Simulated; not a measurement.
# RbBi2: a trial structure relaxed, part 2 of 2

Aim: relax RbBi2 from this start, MoSi2 (C11b) type (I4/mmm, No. 139), and see where it ends.

DFT PBE, scalar-relativistic, plane waves, PAW. The steps go on from the part before.

### 4 Full relaxation

Contents of input.yaml:

```yaml
crystal:
  lattice:
    - [-2.1310378289, 2.1310378289, 6.6134050552]
    - [2.1310378289, -2.1310378289, 6.6134050552]
    - [2.1310378289, 2.1310378289, -6.6134050552]
  atoms:
    - { symbol: Rb, position: [0.0, 0.0, 0.0] }
    - { symbol: Bi, position: [0.7050383334, 0.7050383334, 0.0] }
    - { symbol: Bi, position: [0.2949616666, 0.2949616666, 0.0] }
basis:
  ecutwfc: 420
kpoints:
  mp_grid: { grid: [16, 16, 16] }
hamiltonian:
  xc: pbe
scf:
  occupations: { method: gaussian, width: 0.1 }
output:
  forces: true
  stress: true
  eigenvalues: true
relax:
  adjacent_minimum: "off"
  f_tol: 0.01
  max_steps: 80
  cell: { stress_tol: 0.05 }
```

Command:

```sh
> dft run input.yaml --threads 1 --pin off --max-ram 2560MiB --backend cpu --events-out ev --progress --plain --runs-dir out
```

Log:

```text
Warning: RAYON_NUM_THREADS=1 ignored (pool sized by the plan → 1); use --threads N
basis.fft_grid_basis auto: the FFT boxes are laid along the combinations [[1, 0, 1], [0, 1, 1], [0, 0, 1]] of the cell's own vectors, 4.262, 4.262 and 7.268 Å long. The dense box has 30×30×50 points. Along the cell's own vectors, as sized, it would have 50×50×50, 2.78 times as many. Of the 16 symmetry operations that the crystal satisfies within crystal.symmetry.tolerance (time reversal apart; of a slab, those that keep its plane) the dense box along the cell's own vectors carries 16, and the one as laid loses 12 of those. basis.fft_grid_basis: typed keeps the cell's own vectors: state it where this run's energies or levels are differenced outside the engine with another run's, or held beside a run that keeps those vectors.
Engine: dft, aarch64-unknown-linux-gnu
Pseudopotentials: kind: paw
Pseudopotential: Rb, paw, valence charge 9, recommended cutoff 420 eV (normal), Rb.paw
Pseudopotential: Bi, paw, valence charge 15, recommended cutoff 420 eV (normal), Bi.paw
Functional definition: PBE
  parameter kappa = 0.804
  parameter beta = 0.06672455060314922
  exchange = pbe_x(kappa = kappa, mu = beta*pi^2/3)
  correlation = pbe_c(beta = beta)
Crystal: 3 atoms, lattice volume = 120.134 Å³
Basis set: ecut = 420 eV, 2343 PW (Γ), FFT grids on a1+a3, a2+a3, a3, exchange–correlation on 60×60×100 points (8 copies of the dense FFT grid, shifted against one another)
Bands: 24, of which v1, the nominal top of the filled ones, is band 20 counted from 1 (19 counted from 0)
Symmetry: 16 space group operations
Space group: I4/mmm (ITA 139), of the structure as read, at distance tolerance 4.9e-5 Å
k-points: 349 of 4096
Non-local potential: Rb, projectors of the file, l = 0: 3, l = 1: 2, l = 2: 2
Non-local potential: Bi, projectors of the file, l = 0: 2, l = 1: 2, l = 2: 2, l = 3: 2
PAW form: soft (Blöchl's): semilocal exchange-correlation on the pseudo side does not see the compensation charge
PAW one-centre angular grid: Rb, 110 points (default); XC on 64 Gauss nodes
PAW one-centre angular grid: Bi, 590 points (default); XC on 64 Gauss nodes
Initial density: superposition of atomic densities (neutral atoms: chi_scale 0, normalization atom), corrected by the library's trained network
Initial wavefunctions: pseudopotential atomic-orbital guess
Functional: x = pbe(κ = 0.804, μ = 0.2195149727645171), c = pbe(β = 0.06672455060314922)
SCF iter   1: F=—  HF=-28061.172439 eV  |F-HF|=—  |Δ(HF+E_count)|=         —  Δρ=1.25e-3  dr2=4.49e-3  ethr=1.77e-3  ⟨swp⟩=6.7  Hψ=41346  notcnv=0
preconditioner: auto → LDOS  [metal: Δε(μ)=0.019 eV  Ē_g=10.097 eV  σ=0.100 eV  W_gap=0.11  n_scr=24 (ndim 8)  ℏωp=14.0 eV  f_vac=0.015  D(μ)=1.29/eV (n_scr^D=2)  β→1.0]
SCF iter   2: F=—  HF=-28061.171151 eV  |F-HF|=—  |Δ(HF+E_count)|=   1.29e-3  Δρ=6.88e-4  dr2=5.44e-4  ethr=1.15e-5  ⟨swp⟩=2.0  Hψ=17705  notcnv=0
SCF iter   3: F=—  HF=-28061.171037 eV  |F-HF|=—  |Δ(HF+E_count)|=   1.14e-4  Δρ=3.39e-4  dr2=1.38e-4  ethr=1.39e-6  ⟨swp⟩=2.0  Hψ=14780  notcnv=0
SCF iter   4: F=—  HF=-28061.170989 eV  |F-HF|=—  |Δ(HF+E_count)|=   4.75e-5  Δρ=1.14e-4  dr2=1.67e-5  ethr=3.55e-7  ⟨swp⟩=2.0  Hψ=14434  notcnv=0
SCF iter   5: F=—  HF=-28061.170976 eV  |F-HF|=—  |Δ(HF+E_count)|=   1.36e-5  Δρ=3.00e-5  dr2=1.24e-6  ethr=4.27e-8  ⟨swp⟩=2.0  Hψ=14766  notcnv=0
SCF iter   6: F=-28061.170975 eV  HF=-28061.170975 eV  |F-HF|=2.43e-8  |Δ(HF+E_count)|=   4.39e-7  Δρ=5.77e-6  dr2=3.28e-8  ethr=2.56e-10  ⟨swp⟩=6.4  Hψ=50804  notcnv=0
SCF 1 converged in 6 iterations: F = -28061.170975 eV  dr2 = 3.28e-8
relax step   1: F+E_penalty+E_count = -28061.17097514 eV  Δ(F+E_penalty+E_count) = +0.000e0 eV  max|allowed force component| = 4.190e-3 eV/Å  Δτ_max = 0.0000 Å  P = +0.144 GPa  Ω = 120.134 Å³  (6 SCF iters, dr2 threshold 1.00e-7 eV, accepted)
Crystal: 3 atoms, lattice volume = 120.616 Å³
Basis set: ecut = 420 eV, 2359 PW (Γ), FFT grids on a1+a3, a2+a3, a3, exchange–correlation on 60×60×100 points (8 copies of the dense FFT grid, shifted against one another)
Initial density: handed on by an earlier stage of this run
Initial wavefunctions: those handed on with the density
iter 1 solved again at ethr=2.21e-7 eV; its pass at ethr=3.10e-3 eV (dr2=8.60e-5 eV) is discarded
SCF iter   1: F=—  HF=-28061.171666 eV  |F-HF|=—  |Δ(HF+E_count)|=         —  Δρ=1.35e-4  dr2=5.45e-5  ethr=2.21e-7  ⟨swp⟩=3.0  Hψ=52729  notcnv=0
preconditioner: auto → LDOS  [metal: Δε(μ)=0.005 eV  Ē_g=10.093 eV  σ=0.100 eV  W_gap=0.03  n_scr=24 (ndim 8)  ℏωp=13.9 eV  f_vac=0.021  D(μ)=1.24/eV (n_scr^D=2)  β→1.0]
SCF iter   2: F=—  HF=-28061.171644 eV  |F-HF|=—  |Δ(HF+E_count)|=   2.17e-5  Δρ=9.14e-5  dr2=1.14e-5  ethr=1.40e-7  ⟨swp⟩=2.0  Hψ=14859  notcnv=0
SCF iter   3: F=—  HF=-28061.171640 eV  |F-HF|=—  |Δ(HF+E_count)|=   3.95e-6  Δρ=2.62e-5  dr2=9.63e-7  ethr=2.92e-8  ⟨swp⟩=2.0  Hψ=14842  notcnv=0
SCF iter   4: F=-28061.171640 eV  HF=-28061.171640 eV  |F-HF|=1.67e-10  |Δ(HF+E_count)|=   2.93e-7  Δρ=4.70e-6  dr2=3.13e-8  ethr=6.20e-10  ⟨swp⟩=6.9  Hψ=39930  notcnv=0
SCF 2 converged in 4 iterations: F = -28061.171640 eV  dr2 = 3.13e-8
relax step   2: F+E_penalty+E_count = -28061.17163960 eV  Δ(F+E_penalty+E_count) = -6.645e-4 eV  max|allowed force component| = 4.146e-3 eV/Å  Δτ_max = 0.0019 Å  P = +0.075 GPa  Ω = 120.616 Å³  energy of the carried Pulay correction = -4.981e-5 eV  (4 SCF iters, dr2 threshold 2.42e-7 eV, accepted)
Crystal: 3 atoms, lattice volume = 121.224 Å³
Basis set: ecut = 420 eV, 2367 PW (Γ), FFT grids on a1+a3, a2+a3, a3, exchange–correlation on 60×60×100 points (8 copies of the dense FFT grid, shifted against one another)
iter 1 solved again at ethr=4.27e-7 eV; its pass at ethr=3.10e-3 eV (dr2=1.66e-4 eV) is discarded
SCF iter   1: F=—  HF=-28061.171979 eV  |F-HF|=—  |Δ(HF+E_count)|=         —  Δρ=2.02e-4  dr2=1.03e-4  ethr=4.27e-7  ⟨swp⟩=3.0  Hψ=52798  notcnv=0
preconditioner: auto → LDOS  [metal: Δε(μ)=0.005 eV  Ē_g=10.088 eV  σ=0.100 eV  W_gap=0.03  n_scr=24 (ndim 8)  ℏωp=13.9 eV  f_vac=0.022  D(μ)=1.23/eV (n_scr^D=2)  β→1.0]
SCF iter   2: F=—  HF=-28061.171952 eV  |F-HF|=—  |Δ(HF+E_count)|=   2.67e-5  Δρ=1.47e-4  dr2=3.07e-5  ethr=2.64e-7  ⟨swp⟩=2.0  Hψ=14859  notcnv=0
SCF iter   3: F=—  HF=-28061.171934 eV  |F-HF|=—  |Δ(HF+E_count)|=   1.80e-5  Δρ=3.28e-5  dr2=1.57e-6  ethr=7.87e-8  ⟨swp⟩=2.0  Hψ=14842  notcnv=0
SCF iter   4: F=-28061.171934 eV  HF=-28061.171934 eV  |F-HF|=1.03e-8  |Δ(HF+E_count)|=   3.93e-7  Δρ=6.07e-6  dr2=5.29e-8  ethr=1.98e-10  ⟨swp⟩=5.8  Hψ=47686  notcnv=0
SCF 3 converged in 4 iterations: F = -28061.171934 eV  dr2 = 5.29e-8
relax step   3: F+E_penalty+E_count = -28061.17193398 eV  Δ(F+E_penalty+E_count) = -2.944e-4 eV  max|allowed force component| = 4.054e-3 eV/Å  Δτ_max = 0.0035 Å  P = +0.005 GPa  Ω = 121.224 Å³  energy of the carried Pulay correction = -1.123e-4 eV  (4 SCF iters, dr2 threshold 7.72e-8 eV, accepted)
Initial wavefunctions: pseudopotential atomic-orbital guess (no wavefunctions were taken with the density)
iter 1 solved again at ethr=2.57e-7 eV; its pass at ethr=3.10e-3 eV (dr2=1.00e-4 eV) is discarded
SCF iter   1: F=—  HF=-28061.171826 eV  |F-HF|=—  |Δ(HF+E_count)|=         —  Δρ=7.98e-5  dr2=2.42e-7  ethr=2.57e-7  ⟨swp⟩=3.2  Hψ=66948  notcnv=0
preconditioner: auto → LDOS  [metal: Δε(μ)=0.016 eV  Ē_g=10.088 eV  σ=0.100 eV  W_gap=0.09  n_scr=24 (ndim 8)  ℏωp=13.9 eV  f_vac=0.022  D(μ)=1.23/eV (n_scr^D=2)  β→1.0]
SCF iter   2: F=—  HF=-28061.172044 eV  |F-HF|=—  |Δ(HF+E_count)|=   2.18e-4  Δρ=3.25e-6  dr2=2.63e-8  ethr=6.19e-10  ⟨swp⟩=2.3  Hψ=15336  notcnv=0
SCF iter   3: F=—  HF=-28061.172044 eV  |F-HF|=—  |Δ(HF+E_count)|=  5.42e-10  Δρ=1.69e-6  dr2=4.69e-9  ethr=6.74e-11  ⟨swp⟩=2.0  Hψ=14851  notcnv=0
SCF iter   4: F=—  HF=-28061.172044 eV  |F-HF|=—  |Δ(HF+E_count)|=  5.82e-11  Δρ=6.95e-7  dr2=6.23e-10  ethr=1.20e-11  ⟨swp⟩=2.0  Hψ=14848  notcnv=0
SCF iter   5: F=—  HF=-28061.172044 eV  |F-HF|=—  |Δ(HF+E_count)|=  6.37e-10  Δρ=3.30e-7  dr2=1.27e-10  ethr=1.60e-12  ⟨swp⟩=2.9  Hψ=16063  notcnv=0
SCF iter   6: F=-28061.172044 eV  HF=-28061.172044 eV  |F-HF|=3.27e-11  |Δ(HF+E_count)|=  4.80e-10  Δρ=8.03e-8  dr2=6.88e-12  ethr=1.00e-12  ⟨swp⟩=7.5  Hψ=42523  notcnv=0
SCF 4 converged in 6 iterations: F = -28061.172044 eV  dr2 = 6.88e-12
relax step   4: F+E_penalty+E_count = -28061.17204430 eV  Δ(F+E_penalty+E_count) = -1.103e-4 eV  max|allowed force component| = 4.148e-3 eV/Å  Δτ_max = 0.0000 Å  P = +0.005 GPa  Ω = 121.224 Å³  stress off target by 1.02e-2 GPa  SCF on the basis re-selected at this cell (its energy is not comparable with the rows above)  (6 SCF iters)
basis re-selected at this cell: Δ(F+E_penalty+E_count) = -1.103e-4 eV, ΔP = -0.000 GPa vs the last step (what re-selecting the basis moved, of the pressure what is left beyond the Pulay correction that the steps carried, after the strain that the cell walked since its last selection, with what the two solves' SCF thresholds leave and, on support functions, any second-order correction that the steps lacked; it is no measure of the basis error at this ecutwfc). This SCF's stress stands 1.02e-2 GPa from its target on what of the cell is left free (relax.cell.stress_tol is 5.00e-2 GPa) and its largest allowed force component is 4.15e-3 eV/Å (relax.f_tol is 1.00e-2 eV/Å): within both
SCF converged after 6 iterations
Free energy (F): -28061.172044 eV
Harris-Foulkes:  -28061.172044 eV  (|F-HF|=3.27e-11)
Internal energy: -28061.165896 eV  (E = F + TS)
E sigma→0 (E₀):  -28061.168970 eV
Entropy (-TS):   -0.006149 eV (-2.050 meV/atom)
Fermi energy:    7.465628 eV
--- Per-component energies (eV) ---
  E_band       = -343.235464
  E_kinetic    = 797.376596
  E_local      = -4259.735083  (includes V_loc(G=0)·N_el)
  E_nonlocal   = 1291.427551
  E_hartree    = 1430.966011
  E_xc         = -432.309337
  E_vxc        = -424.453234  (∫ρ·V_xc dr)
  E_paw        = -23944.929566  (= ΣΔE_a)
  E_vpaw       = -609.782489  (= ΣTr[D̂ρ^β])
  E_aug_tail   = -0.000869  (compensation charges beyond the density's cutoff)
  E_ewald      = -2943.961198
  E_smearing   = -0.006149  (= −TS)
  E_closure    = 0.000000  (closes the sum)
  Σ components = -28061.172044   (vs F -28061.172044, Δ=0.00e0)
--- Forces (eV/Å), atoms counted from 1 ---
  atom   1  Rb    -0.00000000     0.00000000     0.00000000
  atom   2  Bi    -0.00000000    -0.00000000    -0.00414803
  atom   3  Bi     0.00000000     0.00000000     0.00414803
  max |Σ_I F_I| component: 1.04e-17 eV/Å
--- Stress (GPa, compression-positive) ---
        0.002362       0.000000       0.000000
        0.000000       0.002362       0.000000
        0.000000       0.000000       0.010186
  P = ⅓ Tr σ = 0.0050 GPa (0.050 kbar)
--- Band table (eV; the first three rows and the last of 349) ---
  k-point 0: bands = ["-20.4827", "-15.3021", "-15.2368", "-15.0821", "-15.0821", "-15.0692", "-15.0326", "-15.0326", "-15.0323", "-15.0319", "-14.9827", "-4.8553", "-4.5887", "-4.5111", "-4.5111", "-1.0766", "5.8659", "5.8659", "6.0504", "6.1479", "10.3888", "10.7698", "10.9390", "10.9390"]
  k-point 1: bands = ["-20.4818", "-15.2998", "-15.2330", "-15.0947", "-15.0821", "-15.0726", "-15.0511", "-15.0314", "-15.0267", "-15.0118", "-14.9798", "-4.8104", "-4.5844", "-4.5195", "-4.5075", "-1.1526", "5.4838", "5.7085", "6.1008", "6.7816", "9.6606", "10.4197", "11.3282", "11.4334"]
  k-point 2: bands = ["-20.4790", "-15.2925", "-15.2220", "-15.1192", "-15.0821", "-15.0809", "-15.0664", "-15.0291", "-15.0207", "-14.9929", "-14.9735", "-4.7102", "-4.5726", "-4.5435", "-4.4616", "-1.3578", "5.2353", "5.3159", "6.2140", "7.7531", "8.7071", "10.0426", "11.4697", "11.8184"]
  k-point 348: bands = ["-20.4826", "-15.3020", "-15.2368", "-15.0821", "-15.0821", "-15.0692", "-15.0326", "-15.0325", "-15.0325", "-15.0317", "-14.9827", "-5.1602", "-4.5124", "-4.5124", "-4.1886", "-1.1745", "5.2008", "5.9159", "5.9159", "7.5573", "9.4805", "10.3459", "10.7543", "10.7543"]
--- Relaxed structure (3 steps of the walk, 3 accepted, 1 SCFs on fresh bases) ---
  F+E_penalty+E_count = -28061.17204430 eV   max|allowed force component| = 4.148e-3 eV/Å   (the final SCF, on the basis selected at the relaxed cell)
  cell:  # Å, volume = 121.2240 Å³
    - [-2.131177475026846, 2.131177475026846, 6.6725116675197755]
    - [2.131177475026846, -2.131177475026846, 6.6725116675197755]
    - [2.131177475026846, 2.131177475026846, -6.6725116675197755]
  atoms:
    - { symbol: Rb, position: [-8.268682141944425e-36, 2.792867178678057e-36, -7.295915509346742e-36] }
    - { symbol: Bi, position: [0.705443667534643, 0.705443667534643, -7.135410093589731e-35] }
    - { symbol: Bi, position: [0.2945563324653568, 0.2945563324653568, 2.1874016145119705e-35] }
```

Wall time 3.9 min (1 thread of Arm Neoverse V1, shared host); peak memory 0.95 GiB.

Step by step:

```csv
step,E - E(step 1) (eV/cell),largest force component (eV/Å),pressure (GPa),volume (Å³)
1,0.0000,0.0042,0.14,120.13
2,-0.0007,0.0041,0.08,120.62
3,-0.0010,0.0041,0.01,121.22
4,-0.0011,0.0041,0.00,121.22
```

Step 1 is the start. Step 4 repeats the geometry before it on a plane-wave basis chosen anew for that cell, so its energy need not be comparable with the rows above.

Lengths and angles in the start's conventional setting:

|  | before | after | change |
| --- | --- | --- | --- |
| a (Å) | 4.262 | 4.262 | 0.0 % |
| b (Å) | 4.262 | 4.262 | 0.0 % |
| c (Å) | 13.227 | 13.345 | +0.9 % |
| volume (Å³/atom) | 40.04 | 40.41 | +0.9 % |
| shortest distance (Å) | 3.240 | 3.240 | 0.0 % |
| space group (0.01 Å) | I4/mmm | I4/mmm | same |

The run keeps the 16 symmetry operations of the start, so it could not have lowered the symmetry.

### 5 Changed: xc lda, occupations.method methfessel_paxton, occupations.width 0.15

Contents of input.yaml:

```yaml
crystal:
  lattice:
    - [-2.131177475, 2.131177475, 6.6725116675]
    - [2.131177475, -2.131177475, 6.6725116675]
    - [2.131177475, 2.131177475, -6.6725116675]
  atoms:
    - { symbol: Rb, position: [0.0, 0.0, 0.0] }
    - { symbol: Bi, position: [0.7054436675, 0.7054436675, 0.0] }
    - { symbol: Bi, position: [0.2945563325, 0.2945563325, 0.0] }
basis:
  ecutwfc: 420
kpoints:
  mp_grid: { grid: [16, 16, 16] }
hamiltonian:
  xc: lda
scf:
  occupations: { method: methfessel_paxton, width: 0.15 }
output:
  forces: true
  eigenvalues: true
  stress: true
```

Command:

```sh
> dft run input.yaml --threads 1 --pin off --max-ram 2560MiB --backend cpu --events-out ev --progress --plain --runs-dir out
```

Log, shortened:

```text
Warning: RAYON_NUM_THREADS=1 ignored (pool sized by the plan → 1); use --threads N
[...]
[... 3 set-up lines as earlier in the session ...]
Functional definition: SPW92
[...]
Crystal: 3 atoms, lattice volume = 121.224 Å³
Basis set: ecut = 420 eV, 2367 PW (Γ), FFT grids on a1+a3, a2+a3, a3
Bands: 24, of which v1, the nominal top of the filled ones, is band 20 counted from 1 (19 counted from 0)
[... 2 set-up lines as earlier in the session ...]
k-points: 349 of 4096
[...]
SCF iter   1: F=—  HF=-27343.217568 eV  |F-HF|=—  |Δ(HF+E_count)|=         —  Δρ=3.29e-3  dr2=9.99e-3  ethr=1.77e-3  ⟨swp⟩=6.6  Hψ=42548  notcnv=0
[...]
SCF iter   6: F=-27343.214488 eV  HF=-27343.214488 eV  |F-HF|=6.97e-9  |Δ(HF+E_count)|=   1.07e-8  S|Δr|=    0.00e0  Δρ=2.77e-6  dr2=9.92e-9  ethr=2.56e-10  ⟨swp⟩=7.2  Hψ=43042  notcnv=0
[...]
SCF converged after 6 iterations
Stability not checked: this state was not tested for a lower state beside it, because cold or Methfessel-Paxton smearing, or corrected tetrahedra, fill the levels in a way that the test cannot read (fill_not_monotonic; see scf.lower_state_search)
Free energy (F): -27343.214488 eV
[...]
E sigma→0 (E₀):  -27343.214477 eV
Entropy (-TS):   -0.000042 eV (-0.014 meV/atom)
Fermi energy:    7.107882 eV
[...]
--- Forces (eV/Å), atoms counted from 1 ---
  atom   1  Rb    -0.00000000     0.00000000     0.00000000
  atom   2  Bi     0.00000000    -0.00000000     0.20859657
  atom   3  Bi     0.00000000    -0.00000000    -0.20859657
[...]
--- Stress (GPa, compression-positive) ---
       -2.706002      -0.000000      -0.000000
       -0.000000      -2.706002       0.000000
       -0.000000       0.000000      -2.219468
  P = ⅓ Tr σ = -2.5438 GPa (-25.438 kbar)
--- Band table (eV; the first three rows and the last of 349) ---
[... band rows left out ...]
[...]
```

Run time: 51 s. Hardware: 1 thread of Arm Neoverse V1, shared host; peak memory 0.87 GiB.

| run | ending | energy change | pressure (GPa) | gap (eV) | force (eV/Å) | cycles | time |
| --- | --- | --- | --- | --- | --- | --- | --- |
| step 4 | converged | - | 0.0 | 0.00 | 0.00 | - | 3.9 min |
| variant | converged | not comparable | -2.5 | 0.00 | 0.21 | 6 | 51 s |

After a change of functional the difference of the totals has no physical meaning; the pressure goes from 0.0 to -2.5 GPa and the largest force goes from 0.00 to 0.21 eV/Å. The smearing changed too.

### 6 Results

This closing draws on all 2 parts. Changes of volume or cell count from the first structure of part 1.

Formation energies count from the elements, computed with the same settings in runs not shown here.

```
                          quantity                                                                       value
               cell (conventional)  a = 4.262 Å, b = 4.262 Å, c = 13.345 Å, α = 90.00°, β = 90.00°, γ = 90.00°
                       space group                                                            I4/mmm (No. 139)
                            volume                                                               40.41 Å³/atom
                   gap on the mesh                                                                none (metal)
formation energy from the elements                                                              -0.240 eV/atom
```

What this shows: The space group stayed I4/mmm, and from the first guess the volume went from 36.27 to 40.41 Å³/atom. With -0.24 eV/atom it lies under the elements, which doesn't yet make it stable against other compounds of them. Spin-orbit coupling is left out for Bi.
